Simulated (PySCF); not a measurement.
# TiH2SCl2O (SMILES [OH][Ti]([SH])([Cl])[Cl]): levels of theory compared

Wanted: a comparison of 4 runs (HF/def2-SVP, PBE0/def2-SVP, B3LYP/6-31G*, CAM-B3LYP/cc-pVDZ) of TiH2SCl2O. Input form: a Python script.

The calculation is run with PySCF 2.14.0.

**1. Starting point**

The species is TiH2SCl2O (7 atoms), meant as a singlet with charge 0. SMILES: `[OH][Ti]([SH])([Cl])[Cl]`. The coordinates come from a PBE0-D4/def2-TZVP relaxation. This is one conformer, not always the lowest.

Bond lengths: O1–Ti2 1.744 Å, Ti2–S3 2.268 Å, Ti2–Cl4 2.192 Å, Ti2–Cl5 2.188 Å, O1–H6 0.958 Å, S3–H7 1.349 Å. Angles: O1–Ti2–S3 104.3°, O1–Ti2–Cl4 112.2°, O1–Ti2–Cl5 111.5°, S3–Ti2–Cl4 109.9°, S3–Ti2–Cl5 109.5°, Cl4–Ti2–Cl5 109.4°, Ti2–O1–H6 149.2°, Ti2–S3–H7 90.9°.

**2. Energy and forces at HF/def2-SVP (run 1)**

run.py reads:

```python
from pyscf import gto, scf

mol = gto.M(
    atom=[
    ('O', (-1.377300, 0.558700, 0.862300)),
    ('Ti', (-0.135200, 0.038500, -0.245900)),
    ('S', (1.377700, -1.025800, 1.066100)),
    ('Cl', (-0.905600, -1.341600, -1.764100)),
    ('Cl', (0.823000, 1.739800, -1.232100)),
    ('H', (-1.863900, 1.272300, 1.275800)),
    ('H', (2.142400, -1.309900, -0.007900)),
],
    max_memory=1860,
    basis='def2-svp',
    verbose=3,
    charge=0,
    spin=0,
)

calc0 = scf.RHF(mol)
calc0.conv_tol = 1e-10
calc0.kernel()
if not calc0.converged:
    calc0 = calc0.newton().run(calc0.mo_coeff, calc0.mo_occ)

e_final = calc0.e_tot
print('Final energy', e_final)
grad = calc0.nuc_grad_method().kernel()
calc0.analyze()
```

Started as:

```console
$ OMP_NUM_THREADS=1 python run.py
```

Standard output:

```text
converged SCF energy = -2240.57938649262
[... 20 lines left out ...]
MO #9   energy= -18.1225267489275  occ= 2
[... 9 lines left out ...]
MO #19  energy= -6.65611566412992  occ= 2
[... 9 lines left out ...]
MO #29  energy= -0.963283834576817 occ= 2
[... 9 lines left out ...]
MO #39  energy= -0.459077257495824 occ= 2
[... 9 lines left out ...]
MO #49  energy= 0.202724816068771  occ= 0
[... 9 lines left out ...]
MO #59  energy= 0.743659140979454  occ= 0
[... 9 lines left out ...]
MO #69  energy= 0.989147289360561  occ= 0
[... 9 lines left out ...]
MO #79  energy= 1.16696817054093   occ= 0
[... 9 lines left out ...]
MO #89  energy= 1.51915603486643   occ= 0
[... 9 lines left out ...]
MO #99  energy= 1.94861204827653   occ= 0
[... 9 lines left out ...]
MO #109 energy= 4.14033002845452   occ= 0
[... 8 lines left out ...]
Dipole moment(X, Y, Z, Debye): -0.74383,  1.24486,  1.18582
```

Wall time 27 s (1 thread of Intel Xeon at 2.70GHz, shared host); peak memory 0.26 GiB.

**3. Energy and gradient at PBE0/def2-SVP (run 2)**

mol.xyz reads:

```xyz
7

O     -1.377300     0.558700     0.862300
Ti    -0.135200     0.038500    -0.245900
S      1.377700    -1.025800     1.066100
Cl    -0.905600    -1.341600    -1.764100
Cl     0.823000     1.739800    -1.232100
H     -1.863900     1.272300     1.275800
H      2.142400    -1.309900    -0.007900
```

calc.py reads:

```python
# [OH][Ti]([SH])([Cl])[Cl]
from pyscf import gto, dft

mol = gto.Mole()
mol.atom = 'mol.xyz'
mol.spin = 0
mol.max_memory = 1860
mol.basis = 'def2-svp'
mol.charge = 0
mol.verbose = 4
mol.build()

myscf = dft.RKS(mol)
myscf.xc = 'pbe0'
myscf.grids.level = 5
myscf.conv_tol = 1e-10
myscf.kernel()
if not myscf.converged:
    myscf = myscf.newton().run(myscf.mo_coeff, myscf.mo_occ)

e_final = myscf.e_tot
print('E = %.10f Eh' % e_final)
grad = myscf.nuc_grad_method().kernel()
dip = myscf.dip_moment()
pop, q = myscf.mulliken_pop()
```

Started as:

```console
$ OMP_NUM_THREADS=1 python calc.py
```

Standard output:

```text
PySCF version 2.14.0

[... 80 lines left out ...]
converged SCF energy = -2243.41452043183
[... 15 lines left out ...]
Dipole moment(X, Y, Z, Debye): -0.79888,  1.22189,  1.23991
[... 78 lines left out ...]
pop of  3 Cl 3dyz         0.00389
pop of  3 Cl 3dz^2        0.00254
pop of  3 Cl 3dxz         0.00222
pop of  3 Cl 3dx2-y2      0.00177
pop of  4 Cl 1s           1.99941
pop of  4 Cl 2s           1.98555
pop of  4 Cl 3s           1.26188
pop of  4 Cl 4s           0.68860
pop of  4 Cl 2px          1.97735
pop of  4 Cl 2py          1.97677
pop of  4 Cl 2pz          1.97730
pop of  4 Cl 3px          0.71692
pop of  4 Cl 3py          0.70237
pop of  4 Cl 3pz          0.71576
pop of  4 Cl 4px          1.09040
pop of  4 Cl 4py          1.02097
pop of  4 Cl 4pz          1.08357
pop of  4 Cl 3dxy         0.00321
pop of  4 Cl 3dyz         0.00322
pop of  4 Cl 3dz^2        0.00176
pop of  4 Cl 3dxz         0.00159
pop of  4 Cl 3dx2-y2      0.00264
pop of  5 H 1s            0.65698
pop of  5 H 2s            0.04770
pop of  5 H 2px           0.02172
pop of  5 H 2py           0.02851
pop of  5 H 2pz           0.01986
pop of  6 H 1s            0.69787
pop of  6 H 2s            0.15317
pop of  6 H 2px           0.01089
pop of  6 H 2py           0.00808
pop of  6 H 2pz           0.01381
 ** Mulliken atomic charges  **
charge of    0O =     -0.42465
charge of    1Ti =      0.66762
charge of    2S =     -0.16377
charge of    3Cl =     -0.21134
charge of    4Cl =     -0.20927
charge of    5H =      0.22523
charge of    6H =      0.11617
```

Wall time 58 s (1 thread of Intel Xeon at 2.70GHz, shared host); peak memory 1.1 GiB.

Run 3 isn't shown in full; the table further down has it.

**4. Energy and forces at CAM-B3LYP/cc-pVDZ (run 4)**

input.py reads:

```python
import pyscf.grad
from pyscf import gto, dft

mol = gto.M(
    atom='''
O     -2.602720     1.055790     1.629511
Ti    -0.255491     0.072754    -0.464684
S      2.603476    -1.938481     2.014637
Cl    -1.711336    -2.535257    -3.333666
Cl     1.555245     3.287746    -2.328332
H     -3.522261     2.404299     2.410913
H      4.048549    -2.475352    -0.014929
''',
    charge=0,
    max_memory=1860,
    verbose=3,
    unit='bohr',
    basis='cc-pvdz',
)

mf = dft.RKS(mol)
mf.xc = 'cam-b3lyp'
mf.grids.level = 5
mf.conv_tol = 1e-10
mf.kernel()
if not mf.converged:
    mf = mf.newton().run(mf.mo_coeff, mf.mo_occ)

etot = mf.e_tot
print('Final energy', etot)
grad = mf.Gradients().kernel()
dip = mf.dip_moment()
pop, q = mf.mulliken_pop()
```

Started as:

```console
$ OMP_NUM_THREADS=1 python input.py
```

Standard output:

```text
converged SCF energy = -2244.79317665577
Final energy -2244.793176655774
[... 10 lines left out ...]
Dipole moment(X, Y, Z, Debye): -0.78352,  1.17198,  1.39472
[... 90 lines left out ...]
pop of  3 Cl 3dyz         0.00422
pop of  3 Cl 3dz^2        0.00276
pop of  3 Cl 3dxz         0.00237
pop of  3 Cl 3dx2-y2      0.00190
pop of  4 Cl 1s           2.00001
pop of  4 Cl 2s           2.03376
pop of  4 Cl 3s           0.96000
pop of  4 Cl 4s           0.90542
pop of  4 Cl 2px          2.00138
pop of  4 Cl 2py          2.00146
pop of  4 Cl 2pz          2.00138
pop of  4 Cl 3px          1.04110
pop of  4 Cl 3py          1.01966
pop of  4 Cl 3pz          1.03972
pop of  4 Cl 4px          0.72313
pop of  4 Cl 4py          0.65391
pop of  4 Cl 4pz          0.71810
pop of  4 Cl 3dxy         0.00344
pop of  4 Cl 3dyz         0.00345
pop of  4 Cl 3dz^2        0.00188
pop of  4 Cl 3dxz         0.00173
pop of  4 Cl 3dx2-y2      0.00284
pop of  5 H 1s            0.66162
pop of  5 H 2s            0.05161
pop of  5 H 2px           0.02422
pop of  5 H 2py           0.03301
pop of  5 H 2pz           0.02211
pop of  6 H 1s            0.69041
pop of  6 H 2s            0.15529
pop of  6 H 2px           0.01139
pop of  6 H 2py           0.00887
pop of  6 H 2pz           0.01387
 ** Mulliken atomic charges  **
charge of    0O =     -0.28472
charge of    1Ti =      0.26023
charge of    2S =     -0.07334
charge of    3Cl =     -0.11743
charge of    4Cl =     -0.11235
charge of    5H =      0.20743
charge of    6H =      0.12018
```

Run time: 4.1 min. Hardware: 1 thread of Intel Xeon at 2.70GHz, shared host; peak memory 1.3 GiB.

**5. Overview of the runs**

```tsv
run	level	integration grid	Cartesian functions	energy (Eh)	dipole moment (D)	HOMO energy (eV)	LUMO energy (eV)	wall time
1	HF/def2-SVP	–	no	-2240.579386	1.87	-10.72	0.81	27 s
2	PBE0/def2-SVP	5	no	-2243.414520	1.92	-7.85	-2.89	58 s
3	B3LYP/6-31G* (Cartesian functions)	5	yes	-2244.667227	2.17	-7.70	-3.08	79 s
4	CAM-B3LYP/cc-pVDZ	5	no	-2244.793177	1.98	-9.22	-1.93	4.1 min
```

**6. Summary of results**

| quantity | value |
| --- | --- |
| run 4: total energy | -2244.79318 Eh |
| run 4: dipole moment | 1.98 D |
| run 4: HOMO energy | -9.22 eV |
| run 4: LUMO energy | -1.93 eV |
| run 4: HOMO–LUMO gap | 7.29 eV |
| run 4: largest force on an atom | 0.739 eV/Å |

The dipole moment (its size) runs from 1.87 D (HF/def2-SVP) to 2.17 D (B3LYP/6-31G*). The two ends differ in method and basis. The HOMO–LUMO gap runs from 4.62 eV (B3LYP/6-31G*) to 11.53 eV (HF/def2-SVP). Totals of different functionals can't be ranked against each other. All runs together took 6.8 min, the longest 4.1 min.
